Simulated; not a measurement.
# Sn2GeSe2: a trial structure relaxed, part 4 of 4

The task: take a trial cell of Sn2GeSe2 to zero force and stress.

DFT PBE, scalar-relativistic, plane waves, PAW.

## (6) Changed: dispersion d4

Input file input.yaml:

```yaml
crystal:
  lattice:
    - [5.687411594, 0.0, 0.0]
    - [0.0, 5.687411594, 0.0]
    - [0.0, 0.0, 5.4489131167]
  atoms:
    - { symbol: Sn, position: [0.0, 0.0, 0.5] }
    - { symbol: Sn, position: [0.5, 0.5, 0.0] }
    - { symbol: Ge, position: [0.5, 0.5, 0.5] }
    - { symbol: Se, position: [0.5, 0.0, 0.5] }
    - { symbol: Se, position: [0.0, 0.5, 0.5] }
basis:
  ecutwfc: 420
kpoints:
  mp_grid: { grid: [8, 8, 8] }
hamiltonian:
  xc: pbe
  dispersion: d4
scf:
  occupations: { method: gaussian, width: 0.1 }
output:
  forces: true
  eigenvalues: true
  stress: true
```

Run with:

```
dft run input.yaml --threads 1 --pin off --max-ram 2560MiB --backend cpu --events-out ev --progress --plain --runs-dir out
```

Output, shortened:

```text
Warning: RAYON_NUM_THREADS=1 ignored (pool sized by the plan → 1); use --threads N
[...]
Pseudopotentials: kind: paw
Pseudopotential: Sn, paw, valence charge 14, recommended cutoff 420 eV (normal), Sn.paw
Pseudopotential: Ge, paw, valence charge 14, recommended cutoff 420 eV (normal), Ge.paw
Pseudopotential: Se, paw, valence charge 16, recommended cutoff 420 eV (normal), Se.paw
Functional definition: PBE
[...]
Crystal: 5 atoms, lattice volume = 176.254 Å³
[...]
  atom   2  Sn     0.00000000    -0.00000000     0.00000000
  atom   3  Ge    -0.00000000    -0.00000000     0.00000000
  atom   4  Se     0.00000000     0.00000000     0.00000000
  atom   5  Se    -0.00000000     0.00000000     0.00000000
[...]
--- Stress (GPa, compression-positive) ---
       -1.170672       0.000000       0.000000
        0.000000      -1.170672       0.000000
        0.000000       0.000000      -1.325513
  P = ⅓ Tr σ = -1.2223 GPa (-12.223 kbar)
--- Band table (eV; the first three rows and the last of 75) ---
[...]
```

Wall time 9.8 s (1 thread of AMD EPYC 9R45 (Zen 5), shared host); peak memory 0.72 GiB.

```
    run     ending                                     energy change  pressure (GPa)  gap (eV)  force (eV/Å)  cycles   time
 step 5  converged                                                 0             0.0      0.00          0.00       -   50 s
variant  converged  -312.6 meV/atom (offset of the dispersion model)            -1.2      0.00          0.00       7  9.8 s
```

Changing the dispersion term moves the energy by -312.6 meV/atom, and the pressure goes from 0.0 to -1.2 GPa. The dispersion term adds attraction between atoms and pulls the pressure down.

## (7) Outcome

This closing draws on all 4 parts. Changes of volume or cell count from the first structure of part 1.

```
                              quantity                                                                      value
symmetry at the end (tolerance 0.05 Å)                                               space group P4/mmm (No. 123)
                     conventional cell  a = 5.687 Å, b = 5.687 Å, c = 5.449 Å, α = 90.00°, β = 90.00°, γ = 90.00°
                                volume                                                              35.25 Å³/atom
     energy over the elements, grey Sn                                                              +0.20 eV/atom
                       gap on the mesh                                                               none (metal)
```

In words: The space group P4/mmm (No. 123) is kept, and the volume per atom grows by 18.0 % from the first guess. The formation energy is positive, so the separate elements lie lower. No finished test with a distortion of lower symmetry is shown, so the end may be a saddle point.
